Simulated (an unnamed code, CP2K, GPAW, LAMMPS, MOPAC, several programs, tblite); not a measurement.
# Many methods on one cell: Rb2ICl (ordering on rocksalt)

An ordered 4-atom cell of Rb2ICl on the rocksalt lattice (R-3m), relaxed with r2SCAN in the unnamed code, was computed with several methods. The symmetry is R-3m (No. 166, trigonal); a = 4.929 Å, c = 24.405 Å in the conventional setting, 42.79 Å³ an atom. Cl is surrounded by 6 Rb at 3.37 Å; I is surrounded by 6 Rb at 3.64 Å; Rb is surrounded by 3 Cl at 3.37 Å and 3 I at 3.64 Å. (Calculated; spin-unpolarised; the phase may be known or hypothetical.)

```cif
data_structure
_symmetry_space_group_name_H-M 'R-3m:H'
_symmetry_Int_Tables_number 166
_cell_length_a 4.9288
_cell_length_b 4.9288
_cell_length_c 24.4054
_cell_angle_alpha 90.000
_cell_angle_beta 90.000
_cell_angle_gamma 120.000
_cell_volume 513.46
loop_
_atom_site_label
_atom_site_type_symbol
_atom_site_symmetry_multiplicity
_atom_site_Wyckoff_symbol
_atom_site_fract_x
_atom_site_fract_y
_atom_site_fract_z
_atom_site_occupancy
Cl1 Cl 3 a 0.00000 0.00000 0.00000 1
I1 I 3 b 0.66667 0.33333 0.83333 1
Rb1 Rb 6 c 0.33333 0.66667 0.92633 1
```

Gaps and times are for a single point on this cell; volume and bulk modulus come from each method's own relaxation or energy curve at fixed shape, which is too stiff where a cell has free coordinates or axes. Times are rough, from shared hosts (Arm Neoverse V1), and each method has its own mesh and cell size. A double dagger marks a value from a curve with shape and coordinates held. GFN1-xTB (tblite): levels, charges or heat of formation failed a check of plausibility, so no values are given. PM6 (MOPAC), PM7 (MOPAC), GFN1-xTB (tblite), GFN2-xTB (tblite) treat a cluster of cells at its zone centre, which samples few k points: where these miss a band edge, the gap comes out too large for that reason alone. Gaps from k meshes are read at a limited set of points (mesh, symmetry points, PBE's band edges), so each method's own least gap may be somewhat smaller. Force fields have no electrons; where one was fitted to this phase, its volume and modulus reflect the fit. xTB and the PM methods were fitted mostly to molecules, and can miss a solid's gap by electronvolts. Minimal bases can be far off for gaps. GLLB-SC's gap includes the derivative discontinuity. d marks a direct gap, i an indirect one (no mark: not told apart), a dash a value that wasn't computed or didn't pass its checks.

| method | kind | gap (eV) | own volume (Å³/atom) | bulk modulus (GPa) | atoms computed | processor time |
| --- | --- | --- | --- | --- | --- | --- |
| ffield.eim (LAMMPS) | force field | – | – | – | 4 | – |
| light PBE (260 eV, its own mesh) | light plane-wave | 3.75 d | – | – | 4 | 1.7 s |
| GFN1-xTB (tblite) | tight binding | – | – | – | 48 | – |
| GFN2-xTB (tblite) | tight binding | 3.68 | – | – | 48 | – |
| PM7 (MOPAC) | semi-empirical | 4.25 | – | – | 48 | – |
| PM6 (MOPAC) | semi-empirical | 8.88 | – | – | 48 | – |
| PBE | semilocal | 3.79 d | 44.48 | 11‡ | 4 | 11 s |
| r2SCAN | semilocal | 4.34 d | 42.79 | 14‡ | 4 | 24 s |
| PBE/single zeta (GPAW) | small basis | 3.41 d | – | – | 4 | – |
| PBE/SZV (CP2K) | small basis | 3.04 d | 45.93‡ | 14‡ | 4 | – |
| PBE/DZVP (CP2K) | small basis | 3.75 d | 44.83‡ | 11‡ | 4 | – |
| GLLB-SC (GPAW) | model potential | 7.43 | – | – | 4 | – |

Against r2SCAN (4.34 eV) the nearest gap at the points sampled is that of PM7 (MOPAC) (-0.09 eV) and the farthest that of PM6 (MOPAC) (+4.54 eV). r2SCAN is only a yardstick of convenience: semilocal gaps usually lie below measured ones, which GLLB-SC and hybrids aim to mend.

Volumes against r2SCAN's: PBE +4.0 %.

Spin-orbit coupling is left out, which matters wherever the heavy atoms make up the band edges.
